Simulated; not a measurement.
**TiRu3: a trial structure relaxed**

The task: take a trial cell of TiRu3 to zero force and stress.

Method: DFT PBE, scalar-relativistic, plane waves, PAW.

## Step 1: The structure to begin with

The structure is cubic, space group Im-3m (No. 229). Conventional cell: a = 4.781 Å, b = 4.781 Å, c = 4.781 Å, α = 90.00°, β = 90.00°, γ = 90.00°. Ti (site symmetry m-3m) has 6 Ru at 2.39 Å as nearest neighbours. Ru (site symmetry 4/mmm) has 2 Ti at 2.39 Å and 4 Ru at 2.39 Å as nearest neighbours.

Structure file:

```xyz
4
Lattice="-2.3907 2.3907 2.3907 2.3907 -2.3907 2.3907 2.3907 2.3907 -2.3907" Properties=species:S:1:pos:R:3 pbc="T T T"
Ti    0.0000    0.0000    0.0000
Ru    2.3907    0.0000    0.0000
Ru    0.0000    2.3907    0.0000
Ru    0.0000    0.0000    2.3907
```

A structure generator made this guess: random cell by space group and Wyckoff sites (Im-3m, No. 229). Its size is a rough estimate.

## Step 2: The guess as it stands, on a coarse mesh

Contents of input.yaml:

```yaml
crystal:
  lattice:
    - [-2.39066257, 2.39066257, 2.39066257]
    - [2.39066257, -2.39066257, 2.39066257]
    - [2.39066257, 2.39066257, -2.39066257]
  atoms:
    - { symbol: Ti, position: [0.0, 0.0, 0.0] }
    - { symbol: Ru, position: [0.0, 0.5, 0.5] }
    - { symbol: Ru, position: [0.5, 0.0, 0.5] }
    - { symbol: Ru, position: [0.5, 0.5, 0.0] }
basis:
  ecutwfc: 420
kpoints:
  mp_grid: { grid: [6, 6, 6] }
hamiltonian:
  xc: pbe
scf:
  occupations: { method: gaussian, width: 0.1 }
  lower_state_search: "off"
output:
  forces: true
  stress: true
  eigenvalues: true
```

Command:

```sh
dft run input.yaml --threads 1 --pin off --max-ram 2560MiB --backend cpu --events-out ev --progress --plain --runs-dir out
```

The log of the run, cut to the lines that bear on the results:

```text
Warning: RAYON_NUM_THREADS=1 ignored (pool sized by the plan → 1); use --threads N
[...]
Pseudopotentials: kind: paw
Pseudopotential: Ti, paw, valence charge 12, recommended cutoff 420 eV (normal), Ti.paw
Pseudopotential: Ru, paw, valence charge 16, recommended cutoff 420 eV (normal), Ru.paw
Functional definition: PBE
[...]
Crystal: 4 atoms, lattice volume = 54.653 Å³
Basis set: ecut = 420 eV, 1055 PW (Γ), exchange–correlation on 60×60×60 points (8 copies of the dense FFT grid, shifted against one another)
Bands: 36, of which v1, the nominal top of the filled ones, is band 30 counted from 1 (29 counted from 0)
Symmetry: 48 space group operations
Space group: Im-3m (ITA 229), of the structure as read, at distance tolerance 3.8e-5 Å
[...]
SCF converged after 6 iterations
Free energy (F): -20132.061941 eV
[...]
E sigma→0 (E₀):  -20132.048116 eV
Entropy (-TS):   -0.027651 eV (-6.913 meV/atom)
Fermi energy:    22.039970 eV
[...]
--- Forces (eV/Å), atoms counted from 1 ---
  atom   1  Ti    -0.00000000     0.00000000    -0.00000000
  atom   2  Ru     0.00000000    -0.00000000    -0.00000000
  atom   3  Ru     0.00000000     0.00000000     0.00000000
  atom   4  Ru     0.00000000    -0.00000000     0.00000000
[...]
--- Stress (GPa, compression-positive) ---
       43.852481       0.000000      -0.000000
       -0.000000      43.852481       0.000000
       -0.000000       0.000000      43.852481
  P = ⅓ Tr σ = 43.8525 GPa (438.525 kbar)
--- Band table (eV; the first three rows and the last of 16) ---
[...]
```

It took 1.8 s on 1 thread of Arm Neoverse V2, shared host; peak memory 0.32 GiB.

The probe gives pressure 43.9 GPa, largest force 0.00 eV/Å, gap on this mesh none (metal). A guess like this is first relaxed loosely on the coarse mesh.

## Step 3: Coarse relaxation

input.yaml, as its differences from that of step 2:

```diff
@@ -23 +23,6 @@
   eigenvalues: true
+relax:
+  adjacent_minimum: "off"
+  f_tol: 0.04
+  max_steps: 70
+  cell: { stress_tol: 0.4 }
```

Command:

```sh
dft run input.yaml --threads 1 --pin off --max-ram 2560MiB --backend cpu --events-out ev --progress --plain --runs-dir out
```

The log of the run:

```text
Warning: RAYON_NUM_THREADS=1 ignored (pool sized by the plan → 1); use --threads N
Engine: dft, aarch64-unknown-linux-gnu
[... 4 set-up lines as earlier in the session ...]
  parameter kappa = 0.804
  parameter beta = 0.06672455060314922
  exchange = pbe_x(kappa = kappa, mu = beta*pi^2/3)
  correlation = pbe_c(beta = beta)
Crystal: 4 atoms, lattice volume = 54.653 Å³
Basis set: ecut = 420 eV, 1055 PW (Γ), exchange–correlation on 60×60×60 points (8 copies of the dense FFT grid, shifted against one another)
Bands: 36, of which v1, the nominal top of the filled ones, is band 30 counted from 1 (29 counted from 0)
[... 2 set-up lines as earlier in the session ...]
k-points: 16 of 216
Non-local potential: Ti, projectors of the file, l = 0: 3, l = 1: 2, l = 2: 3, l = 3: 1
Non-local potential: Ru, projectors of the file, l = 0: 3, l = 1: 2, l = 2: 2, l = 3: 1
PAW form: soft (Blöchl's): semilocal exchange-correlation on the pseudo side does not see the compensation charge
PAW one-centre angular grid: Ti, 590 points (default); XC on 64 Gauss nodes
PAW one-centre angular grid: Ru, 590 points (default); XC on 64 Gauss nodes
Initial density: superposition of atomic densities (neutral atoms: chi_scale 0, normalization atom), corrected by the library's trained network
Initial wavefunctions: pseudopotential atomic-orbital guess
Functional: x = pbe(κ = 0.804, μ = 0.2195149727645171), c = pbe(β = 0.06672455060314922)
SCF iter   1: F=—  HF=-20132.090460 eV  |F-HF|=—  |Δ(HF+E_count)|=         —  Δρ=1.56e-2  dr2=2.14e-1  ethr=1.77e-3  ⟨swp⟩=4.8  Hψ=1842  notcnv=0
preconditioner: auto → Kerker (q_TF=auto, 2.771 Å⁻¹)  [metal: Δε(μ)=0.094 eV  Ē_g=4.782 eV  σ=0.100 eV  W_gap=0.43  n_scr=18 (ndim 8)  ℏωp=26.6 eV  f_vac=0.000  D(μ)=5.59/eV (n_scr^D=78)]
SCF iter   2: F=—  HF=-20132.069952 eV  |F-HF|=—  |Δ(HF+E_count)|=   2.05e-2  Δρ=7.79e-3  dr2=5.65e-2  ethr=3.57e-4  ⟨swp⟩=1.5  Hψ=717  notcnv=0  defer=8
SCF iter   3: F=—  HF=-20132.062074 eV  |F-HF|=—  |Δ(HF+E_count)|=   7.88e-3  Δρ=1.01e-3  dr2=8.70e-4  ethr=9.42e-5  ⟨swp⟩=2.0  Hψ=646  notcnv=0  defer=9
SCF iter   4: F=—  HF=-20132.061941 eV  |F-HF|=—  |Δ(HF+E_count)|=   1.33e-4  Δρ=2.08e-4  dr2=1.17e-5  ethr=1.45e-6  ⟨swp⟩=2.1  Hψ=989  notcnv=0  defer=9
SCF iter   5: F=—  HF=-20132.061941 eV  |F-HF|=—  |Δ(HF+E_count)|=   1.65e-8  Δρ=5.78e-5  dr2=3.11e-6  ethr=1.95e-8  ⟨swp⟩=2.0  Hψ=1024  notcnv=0  defer=12
SCF iter   6: F=-20132.061941 eV  HF=-20132.061941 eV  |F-HF|=3.57e-10  |Δ(HF+E_count)|=   2.60e-7  Δρ=8.57e-6  dr2=2.89e-8  ethr=1.67e-10  ⟨swp⟩=6.1  Hψ=2440  notcnv=0
SCF 1 converged in 6 iterations: F = -20132.061941 eV  dr2 = 2.89e-8
relax step   1: F+E_penalty+E_count = -20132.06194103 eV  Δ(F+E_penalty+E_count) = +0.000e0 eV  max|allowed force component| = 2.678e-29 eV/Å  Δτ_max = 0.0000 Å  P = +43.852 GPa  Ω = 54.653 Å³  (6 SCF iters, dr2 threshold 1.00e-7 eV, accepted)
Crystal: 4 atoms, lattice volume = 63.042 Å³
Basis set: ecut = 420 eV, 1253 PW (Γ), exchange–correlation on 60×60×60 points (8 copies of the dense FFT grid, shifted against one another)
Initial density: handed on by an earlier stage of this run
Initial wavefunctions: those handed on with the density
iter 1 solved again at ethr=3.07e-3 eV; its pass at ethr=3.10e-3 eV (dr2=1.84e0 eV) is discarded
SCF iter   1: F=—  HF=-20133.383957 eV  |F-HF|=—  |Δ(HF+E_count)|=         —  Δρ=3.79e-2  dr2=1.84e0  ethr=3.07e-3  ⟨swp⟩=1.0  Hψ=3091  notcnv=0
preconditioner: auto → Kerker (q_TF=auto, 2.706 Å⁻¹)  [metal: Δε(μ)=0.085 eV  Ē_g=4.215 eV  σ=0.100 eV  W_gap=0.44  n_scr=18 (ndim 8)  ℏωp=24.7 eV  f_vac=0.000  D(μ)=5.98/eV (n_scr^D=78)]
SCF iter   2: F=—  HF=-20133.216354 eV  |F-HF|=—  |Δ(HF+E_count)|=   1.68e-1  Δρ=1.55e-2  dr2=3.55e-1  ethr=3.07e-3  ⟨swp⟩=2.1  Hψ=748  notcnv=0
SCF iter   3: F=—  HF=-20133.178123 eV  |F-HF|=—  |Δ(HF+E_count)|=   3.82e-2  Δρ=3.50e-3  dr2=5.15e-3  ethr=5.91e-4  ⟨swp⟩=2.1  Hψ=795  notcnv=0
SCF iter   4: F=—  HF=-20133.177432 eV  |F-HF|=—  |Δ(HF+E_count)|=   6.91e-4  Δρ=1.51e-3  dr2=3.21e-3  ethr=8.59e-6  ⟨swp⟩=2.0  Hψ=1157  notcnv=0  defer=5
SCF iter   5: F=—  HF=-20133.177100 eV  |F-HF|=—  |Δ(HF+E_count)|=   3.33e-4  Δρ=2.25e-4  dr2=4.29e-5  ethr=5.35e-6  ⟨swp⟩=2.0  Hψ=645  notcnv=0  defer=5
SCF iter   6: F=—  HF=-20133.177093 eV  |F-HF|=—  |Δ(HF+E_count)|=   6.84e-6  Δρ=1.22e-4  dr2=1.14e-5  ethr=7.14e-8  ⟨swp⟩=2.0  Hψ=796  notcnv=0  defer=5
SCF iter   7: F=-20133.177092 eV  HF=-20133.177092 eV  |F-HF|=2.21e-7  |Δ(HF+E_count)|=   9.27e-7  Δρ=2.45e-5  dr2=3.59e-7  ethr=6.67e-10  ⟨swp⟩=4.4  Hψ=2316  notcnv=0
SCF 2 converged in 7 iterations: F = -20133.177092 eV  dr2 = 3.59e-7
relax step   2: F+E_penalty+E_count = -20133.17709158 eV  Δ(F+E_penalty+E_count) = -1.115e0 eV  max|allowed force component| = 3.176e-29 eV/Å  Δτ_max = 0.0000 Å  P = +3.620 GPa  Ω = 63.042 Å³  energy of the carried Pulay correction = -3.997e-3 eV  (7 SCF iters, dr2 threshold 4.00e-7 eV, accepted)
Crystal: 4 atoms, lattice volume = 63.924 Å³
iter 1 solved again at ethr=3.13e-5 eV; its pass at ethr=3.10e-3 eV (dr2=1.88e-2 eV) is discarded
SCF iter   1: F=—  HF=-20133.190624 eV  |F-HF|=—  |Δ(HF+E_count)|=         —  Δρ=3.84e-3  dr2=1.90e-2  ethr=3.13e-5  ⟨swp⟩=1.0  Hψ=2523  notcnv=0
preconditioner: auto → Kerker (q_TF=auto, 2.700 Å⁻¹)  [metal: Δε(μ)=0.059 eV  Ē_g=3.983 eV  σ=0.100 eV  W_gap=0.31  n_scr=18 (ndim 8)  ℏωp=24.6 eV  f_vac=0.000  D(μ)=5.99/eV (n_scr^D=78)]
SCF iter   2: F=—  HF=-20133.189176 eV  |F-HF|=—  |Δ(HF+E_count)|=   1.45e-3  Δρ=1.62e-3  dr2=3.82e-3  ethr=3.13e-5  ⟨swp⟩=1.3  Hψ=582  notcnv=0
SCF iter   3: F=—  HF=-20133.188795 eV  |F-HF|=—  |Δ(HF+E_count)|=   3.81e-4  Δρ=2.31e-4  dr2=4.52e-5  ethr=6.37e-6  ⟨swp⟩=2.0  Hψ=641  notcnv=0
SCF iter   4: F=—  HF=-20133.188785 eV  |F-HF|=—  |Δ(HF+E_count)|=   1.01e-5  Δρ=4.51e-5  dr2=8.92e-7  ethr=7.54e-8  ⟨swp⟩=2.0  Hψ=1040  notcnv=0
iter 5 did not close the SCF: its close was put off for the readings that it lacked (scf_convergence_deferred on its scf_iter line)
SCF iter   5: F=-20133.188785 eV  HF=-20133.188785 eV  |F-HF|=3.00e-7  |Δ(HF+E_count)|=   5.11e-8  Δρ=1.71e-5  dr2=3.70e-7  ethr=1.49e-9  ⟨swp⟩=2.6  Hψ=978  notcnv=0
SCF iter   6: F=-20133.188785 eV  HF=-20133.188785 eV  |F-HF|=1.58e-9  |Δ(HF+E_count)|=   3.51e-8  Δρ=3.52e-6  dr2=5.64e-9  ethr=6.17e-10  ⟨swp⟩=2.6  Hψ=1903  notcnv=0
SCF 3 converged in 6 iterations: F = -20133.188785 eV  dr2 = 5.64e-9
relax step   3: F+E_penalty+E_count = -20133.18878480 eV  Δ(F+E_penalty+E_count) = -1.169e-2 eV  max|allowed force component| = 2.556e-29 eV/Å  Δτ_max = 0.0000 Å  P = +0.801 GPa  Ω = 63.924 Å³  energy of the carried Pulay correction = -4.385e-3 eV  (6 SCF iters, dr2 threshold 4.00e-7 eV, accepted)
Crystal: 4 atoms, lattice volume = 64.191 Å³
iter 1 solved again at ethr=2.89e-6 eV; its pass at ethr=3.10e-3 eV (dr2=1.74e-3 eV) is discarded
SCF iter   1: F=—  HF=-20133.189481 eV  |F-HF|=—  |Δ(HF+E_count)|=         —  Δρ=1.16e-3  dr2=1.73e-3  ethr=2.89e-6  ⟨swp⟩=2.0  Hψ=2037  notcnv=0
preconditioner: auto → Kerker (q_TF=auto, 2.698 Å⁻¹)  [metal: Δε(μ)=0.058 eV  Ē_g=3.951 eV  σ=0.100 eV  W_gap=0.30  n_scr=18 (ndim 8)  ℏωp=24.5 eV  f_vac=0.000  D(μ)=6.05/eV (n_scr^D=78)]
SCF iter   2: F=—  HF=-20133.189357 eV  |F-HF|=—  |Δ(HF+E_count)|=   1.25e-4  Δρ=4.88e-4  dr2=3.48e-4  ethr=2.88e-6  ⟨swp⟩=1.2  Hψ=582  notcnv=0
SCF iter   3: F=—  HF=-20133.189323 eV  |F-HF|=—  |Δ(HF+E_count)|=   3.32e-5  Δρ=7.03e-5  dr2=4.52e-6  ethr=5.80e-7  ⟨swp⟩=2.0  Hψ=641  notcnv=0
iter 4 did not close the SCF: its close was put off for the readings that it lacked (scf_convergence_deferred on its scf_iter line)
SCF iter   4: F=-20133.189323 eV  HF=-20133.189323 eV  |F-HF|=8.22e-8  |Δ(HF+E_count)|=   6.53e-7  Δρ=1.72e-5  dr2=1.56e-7  ethr=7.53e-9  ⟨swp⟩=2.2  Hψ=873  notcnv=0
iter 5 did not close the SCF: its close was put off for the readings that it lacked (scf_convergence_deferred on its scf_iter line)
SCF iter   5: F=-20133.189323 eV  HF=-20133.189323 eV  |F-HF|=1.40e-8  |Δ(HF+E_count)|=   2.77e-8  Δρ=5.13e-6  dr2=2.45e-8  ethr=2.60e-10  ⟨swp⟩=2.0  Hψ=994  notcnv=0
SCF iter   6: F=-20133.189323 eV  HF=-20133.189323 eV  |F-HF|=3.20e-10  |Δ(HF+E_count)|=   1.83e-9  Δρ=1.16e-6  dr2=9.05e-10  ethr=4.08e-11  ⟨swp⟩=2.0  Hψ=1606  notcnv=0
SCF 4 converged in 6 iterations: F = -20133.189323 eV  dr2 = 9.05e-10
relax step   4: F+E_penalty+E_count = -20133.18932272 eV  Δ(F+E_penalty+E_count) = -5.379e-4 eV  max|allowed force component| = 2.909e-29 eV/Å  Δτ_max = 0.0000 Å  P = -0.012 GPa  Ω = 64.191 Å³  energy of the carried Pulay correction = -4.501e-3 eV  (6 SCF iters, dr2 threshold 4.00e-7 eV, accepted)
Initial wavefunctions: pseudopotential atomic-orbital guess (no wavefunctions were taken with the density)
iter 1 solved again at ethr=7.68e-8 eV; its pass at ethr=3.10e-3 eV (dr2=4.61e-5 eV) is discarded
SCF iter   1: F=—  HF=-20133.193542 eV  |F-HF|=—  |Δ(HF+E_count)|=         —  Δρ=8.67e-4  dr2=1.66e-5  ethr=7.68e-8  ⟨swp⟩=3.0  Hψ=3494  notcnv=0
preconditioner: auto → Kerker (q_TF=auto, 2.698 Å⁻¹)  [metal: Δε(μ)=0.057 eV  Ē_g=3.947 eV  σ=0.100 eV  W_gap=0.30  n_scr=18 (ndim 8)  ℏωp=24.5 eV  f_vac=0.000  D(μ)=6.07/eV (n_scr^D=78)]
SCF iter   2: F=—  HF=-20133.194286 eV  |F-HF|=—  |Δ(HF+E_count)|=   7.44e-4  Δρ=4.43e-4  dr2=4.52e-6  ethr=2.76e-8  ⟨swp⟩=1.0  Hψ=576  notcnv=0
SCF iter   3: F=—  HF=-20133.194544 eV  |F-HF|=—  |Δ(HF+E_count)|=   2.58e-4  Δρ=1.48e-5  dr2=2.75e-8  ethr=7.54e-9  ⟨swp⟩=2.2  Hψ=894  notcnv=0
SCF iter   4: F=—  HF=-20133.194544 eV  |F-HF|=—  |Δ(HF+E_count)|=   1.23e-7  Δρ=2.53e-6  dr2=3.04e-9  ethr=4.59e-11  ⟨swp⟩=2.1  Hψ=907  notcnv=0
iter 5 did not close the SCF: its close was put off for the readings that it lacked (scf_convergence_deferred on its scf_iter line)
SCF iter   5: F=-20133.194544 eV  HF=-20133.194544 eV  |F-HF|=4.00e-11  |Δ(HF+E_count)|=   1.14e-9  Δρ=5.15e-7  dr2=1.20e-10  ethr=5.07e-12  ⟨swp⟩=2.0  Hψ=934  notcnv=0
SCF iter   6: F=-20133.194544 eV  HF=-20133.194544 eV  |F-HF|=3.64e-12  |Δ(HF+E_count)|=  3.64e-12  Δρ=9.10e-8  dr2=5.82e-12  ethr=1.00e-12  ⟨swp⟩=2.0  Hψ=1682  notcnv=0
SCF 5 converged in 6 iterations: F = -20133.194544 eV  dr2 = 5.82e-12
relax step   5: F+E_penalty+E_count = -20133.19454421 eV  Δ(F+E_penalty+E_count) = -5.221e-3 eV  max|allowed force component| = 3.132e-29 eV/Å  Δτ_max = 0.0000 Å  P = +0.127 GPa  Ω = 64.191 Å³  stress off target by 1.27e-1 GPa  SCF on the basis re-selected at this cell (its energy is not comparable with the rows above)  (6 SCF iters)
basis re-selected at this cell: Δ(F+E_penalty+E_count) = -5.221e-3 eV, ΔP = +0.139 GPa vs the last step (what re-selecting the basis moved, of the pressure what is left beyond the Pulay correction that the steps carried, after the strain that the cell walked since its last selection, with what the two solves' SCF thresholds leave and, on support functions, any second-order correction that the steps lacked; it is no measure of the basis error at this ecutwfc). This SCF's stress stands 1.27e-1 GPa from its target on what of the cell is left free (relax.cell.stress_tol is 4.00e-1 GPa) and its largest allowed force component is 3.13e-29 eV/Å (relax.f_tol is 4.00e-2 eV/Å): within both
SCF converged after 6 iterations
Free energy (F): -20133.194544 eV
Harris-Foulkes:  -20133.194544 eV  (|F-HF|=3.64e-12)
Internal energy: -20133.164221 eV  (E = F + TS)
E sigma→0 (E₀):  -20133.179383 eV
Entropy (-TS):   -0.030323 eV (-7.581 meV/atom)
Fermi energy:    18.113865 eV
--- Per-component energies (eV) ---
  E_band       = -505.496584
  E_kinetic    = 1821.288053
  E_local      = -5424.961753  (includes V_loc(G=0)·N_el)
  E_nonlocal   = 1044.870705
  E_hartree    = 1866.396205
  E_xc         = -667.488151
  E_vxc        = -837.306552  (∫ρ·V_xc dr)
  E_paw        = -11433.606658  (= ΣΔE_a)
  E_vpaw       = -842.179179  (= ΣTr[D̂ρ^β])
  E_aug_tail   = -0.000413  (compensation charges beyond the density's cutoff)
  E_ewald      = -7339.662209
  E_smearing   = -0.030323  (= −TS)
  E_closure    = 0.000000  (closes the sum)
  Σ components = -20133.194544   (vs F -20133.194544, Δ=0.00e0)
--- Forces (eV/Å), atoms counted from 1 ---
  atom   1  Ti    -0.00000000    -0.00000000     0.00000000
  atom   2  Ru     0.00000000    -0.00000000     0.00000000
  atom   3  Ru     0.00000000    -0.00000000    -0.00000000
  atom   4  Ru     0.00000000     0.00000000    -0.00000000
  max |Σ_I F_I| component: 9.01e-29 eV/Å
--- Stress (GPa, compression-positive) ---
        0.127249       0.000000      -0.000000
        0.000000       0.127249       0.000000
        0.000000       0.000000       0.127249
  P = ⅓ Tr σ = 0.1272 GPa (1.272 kbar)
--- Band table (eV; the first three rows and the last of 16) ---
  k-point 0: bands = ["-54.5687", "-54.3820", "-54.3820", "-38.9565", "-25.0232", "-25.0232", "-25.0232", "-24.3983", "-24.3983", "-24.3983", "-24.0483", "-24.0483", "-24.0483", "-15.2089", "-15.2089", "-15.2089", "11.3319", "12.6733", "12.6733", "12.6733", "13.3901", "13.3901", "14.9489", "15.7919", "15.7919", "17.7984", "17.7984", "17.7984", "18.6297", "18.6297", "18.6297", "20.8295", "20.8295", "20.8295", "21.6408", "22.4557"]
  k-point 1: bands = ["-54.5576", "-54.3930", "-54.3823", "-38.9575", "-25.0240", "-24.9629", "-24.9602", "-24.3969", "-24.3962", "-24.3927", "-24.1156", "-24.1125", "-24.0504", "-15.2229", "-15.2217", "-15.2098", "11.7407", "12.8947", "12.9460", "13.0088", "13.5407", "13.7086", "15.0437", "15.8228", "16.0002", "17.4626", "17.4755", "17.5046", "18.2261", "18.4929", "18.4950", "20.3073", "20.3779", "20.6364", "20.6409", "21.2874"]
  k-point 2: bands = ["-54.5288", "-54.4216", "-54.3830", "-38.9594", "-25.0257", "-24.7962", "-24.7876", "-24.4052", "-24.3933", "-24.3920", "-24.2850", "-24.2754", "-24.0548", "-15.2506", "-15.2472", "-15.2115", "12.7436", "13.4680", "13.7251", "13.8292", "13.9665", "14.6278", "15.0576", "16.2077", "16.2832", "16.3438", "16.6437", "17.0697", "17.4159", "18.4536", "18.4737", "18.5925", "19.0555", "19.8908", "20.1989", "20.2556"]
  k-point 15: bands = ["-54.5039", "-54.5039", "-54.3245", "-38.9562", "-25.0437", "-25.0437", "-25.0437", "-24.3760", "-24.3760", "-24.3760", "-24.0557", "-24.0557", "-24.0557", "-15.2117", "-15.2117", "-15.2117", "13.6982", "13.7929", "13.7929", "14.0155", "14.0155", "14.0155", "14.3408", "15.3128", "15.3128", "17.2893", "17.2893", "17.2893", "17.9358", "17.9358", "17.9358", "18.3003", "18.3003", "18.3003", "20.9766", "20.9766"]
--- Relaxed structure (4 steps of the walk, 4 accepted, 1 SCFs on fresh bases) ---
  F+E_penalty+E_count = -20133.19454421 eV   max|allowed force component| = 3.132e-29 eV/Å   (the final SCF, on the basis selected at the relaxed cell)
  cell:  # Å, volume = 64.1907 Å³
    - [-2.5223419037092647, 2.5223419037092647, 2.5223419037092647]
    - [2.5223419037092647, -2.5223419037092647, 2.5223419037092647]
    - [2.5223419037092647, 2.5223419037092647, -2.5223419037092647]
  atoms:
    - { symbol: Ti, position: [-1.1748407620632708e-35, 2.9790605037744433e-35, 1.2167993606861012e-35] }
    - { symbol: Ru, position: [9.813149914153643e-35, 0.5, 0.5] }
    - { symbol: Ru, position: [0.5, 1.7448220699600381e-34, 0.5] }
    - { symbol: Ru, position: [0.5, 0.5, 2.258090960994584e-34] }
```

Run time: 8.5 s. Hardware: 1 thread of Arm Neoverse V2, shared host; peak memory 0.34 GiB.

Relaxation path:

| step | E - E(step 1) (eV/cell) | largest force component (eV/Å) | pressure (GPa) | volume (Å³) |
| --- | --- | --- | --- | --- |
| 1 | 0.0000 | 0.0000 | 43.85 | 54.65 |
| 2 | -1.1152 | 0.0000 | 3.62 | 63.04 |
| 3 | -1.1268 | 0.0000 | 0.80 | 63.92 |
| 4 | -1.1274 | 0.0000 | -0.01 | 64.19 |
| 5 | -1.1326 | 0.0000 | 0.13 | 64.19 |

Step 1 is the start. Step 5 repeats the geometry before it on a plane-wave basis chosen anew for that cell, so its energy need not be comparable with the rows above.

Lengths and angles in the start's conventional setting:

|  | before | after | change |
| --- | --- | --- | --- |
| a (Å) | 4.781 | 5.045 | +5.5 % |
| b (Å) | 4.781 | 5.045 | +5.5 % |
| c (Å) | 4.781 | 5.045 | +5.5 % |
| volume (Å³/atom) | 13.66 | 16.05 | +17.5 % |
| shortest distance (Å) | 2.391 | 2.522 | +5.5 % |
| space group (0.01 Å) | Im-3m | Im-3m | same |

The run keeps the 48 symmetry operations of the start, so it could not have lowered the symmetry.

## Step 4: Spin check on a coarse mesh

Contents of input.yaml:

```yaml
crystal:
  lattice:
    - [-2.5223419037, 2.5223419037, 2.5223419037]
    - [2.5223419037, -2.5223419037, 2.5223419037]
    - [2.5223419037, 2.5223419037, -2.5223419037]
  atoms:
    - { symbol: Ti, position: [0.0, 0.0, 0.0], spin: 1.0 }
    - { symbol: Ru, position: [0.0, 0.5, 0.5], spin: 1.0 }
    - { symbol: Ru, position: [0.5, 0.0, 0.5], spin: 1.0 }
    - { symbol: Ru, position: [0.5, 0.5, 0.0], spin: 1.0 }
basis:
  ecutwfc: 420
kpoints:
  mp_grid: { grid: [6, 6, 6] }
hamiltonian:
  xc: pbe
scf:
  occupations: { method: gaussian, width: 0.1 }
  lower_state_search: "off"
output:
  forces: true
  stress: true
  eigenvalues: true
  populations: true
magnetization:
  spin_polarized: true
```

Command:

```sh
dft run input.yaml --threads 1 --pin off --max-ram 2560MiB --backend cpu --events-out ev --progress --plain --runs-dir out
```

The log of the run, cut to the lines that bear on the results:

```text
[...]
SCF converged after 17 iterations
Magnetization: -0.0000 μB (30.0000 up, 30.0000 down)
Absolute magnetization: 0.0000 μB (∫|ρ↑−ρ↓|, with the PAW one-centre terms)
Spin contamination: 0.0000 ħ² per cell (⟨S²⟩ above its minimum at these occupations)
[...]
        0.127223       0.000000      -0.000000
       -0.000000       0.127223      -0.000000
        0.000000       0.000000       0.127223
  P = ⅓ Tr σ = 0.1272 GPa (1.272 kbar)
--- Band table (eV; the first three rows and the last of 32) ---
[...]
--- Löwdin populations: 4 sites ---
  site symbol       q [e]    m [muB]
     0     Ti     11.4640    -0.0000
     1     Ru     16.0835    -0.0000
     2     Ru     16.0835    -0.0000
     3     Ru     16.0835    -0.0000
  spilling = 0.004758 (of n_electrons = 60.000000)
```

Run time: 7.1 s. Hardware: 1 thread of Arm Neoverse V2, shared host; peak memory 0.36 GiB.

By site:

| atom | Löwdin electrons |
| --- | --- |
| Ti1 | 11.46 |
| Ru2 | 16.08 |
| Ru3 | 16.08 |
| Ru4 | 16.08 |

The Löwdin counts miss 0.28 of the 60 electrons, which the atomic orbitals do not span, so they are no charges.

The same cell is solved with trial moments on Ru and Ti. The largest site moment that stays is 0.00 μB and the cell's total 0.00 μB. The workflow keeps spin only above 0.25 μB on a site, so the next run goes without spin.

(Continued in part 2 of 2.)
